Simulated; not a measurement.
# Cu10CO: the cost of one run

Computed with an electronic-structure code (DFT PBE+D3(BJ), scalar-relativistic, plane waves, PAW, unless a step's input says otherwise).

13 further runs of the same task are left out: 13 set aside as unsound or not needed. Runs told in other sessions of the task aren't counted.

**1. The system as given**

The structure is cubic, space group Fm-3m (No. 225). Conventional cell: a = 3.562 Å, b = 3.562 Å, c = 3.562 Å, α = 90.00°, β = 90.00°, γ = 90.00°. Cu (site symmetry m-3m) is surrounded by 12 Cu at 2.52 Å.

Coordinates:

```
Cu
1.0
     0.00000    1.78114    1.78114
     1.78114    0.00000    1.78114
     1.78114    1.78114    0.00000
Cu
1
Direct
  0.00000 0.00000 0.00000
```

It is the result of an earlier relaxation at this level (volume 11.30 Å³/atom; gap on the mesh: none (metal)).

**2. The grid**

Atoms count from 1 in the order of the input.

CO (O end down) is moved over the surface cell at a fixed height above a rigid substrate; the origin of the map has the adsorbate above Cu9; the height is held at 3.20 Å.

The axes are (1) position of O11 along the first surface vector, from above Cu9: 6 values from 0.000 to 0.833, periodic; (2) position of O11 along the second surface vector, from above Cu9: 8 values from 0.000 to 0.875, periodic.

Nothing else is relaxed. Points are written as (first, second).

The two vectors of the plane (Å): (2.519, 0.000, 0.000); (0.000, 3.562, 0.000).

**3. Grid point (2/6, 0/8) of the map's two axes**

The cell repeats along c, and a dipole correction in the vacuum removes the field between the copies.

Input file input.yaml:

```yaml
crystal:
  lattice:
    - [5.0378287988, 0.0, 0.0]
    - [0.0, 3.5622829061, 0.0]
    - [0.0, 0.0, 23.3695828997]
  atoms:
    - { symbol: Cu, position: [0.25, 0.5, 0.1711626612] }
    - { symbol: Cu, position: [0.75, 0.5, 0.1711626612] }
    - { symbol: Cu, position: [0.0, 0.0, 0.2250556727] }
    - { symbol: Cu, position: [0.5, 0.0, 0.2250556727] }
    - { symbol: Cu, position: [0.25, 0.5, 0.2792892681] }
    - { symbol: Cu, position: [0.75, 0.5, 0.2792892681] }
    - { symbol: Cu, position: [0.0, 0.0, 0.3353023045] }
    - { symbol: Cu, position: [0.5, 0.0, 0.3353023045] }
    - { symbol: Cu, position: [0.25, 0.5, 0.385953953] }
    - { symbol: Cu, position: [0.75, 0.5, 0.385953953] }
    - { symbol: O, position: [0.4166666667, 0.5, 0.5228840819] }
    - { symbol: C, position: [0.4166666667, 0.5, 0.572093347] }
basis:
  ecutwfc: 420
kpoints:
  mp_grid: { grid: [5, 8, 1] }
hamiltonian:
  xc: pbe
  pseudopotentials: { kind: paw, paw: { folder: soft_1 } }
  dispersion: d3bj
scf:
  occupations: { method: gaussian, width: 0.1 }
output:
  forces: true
  eigenvalues: true
efield:
  axis: 3
  dipole_correction: true
  ramp_width: 0.04
```

Run with:

```bash
$ dft run input.yaml --threads 4 --pin off --max-ram 12288MiB --backend cpu --events-out ev --progress --plain --runs-dir out
```

What time and memory should one allow on 4 threads of Arm Neoverse N1, shared host?

About 51 s, with a peak of 1.4 GiB.
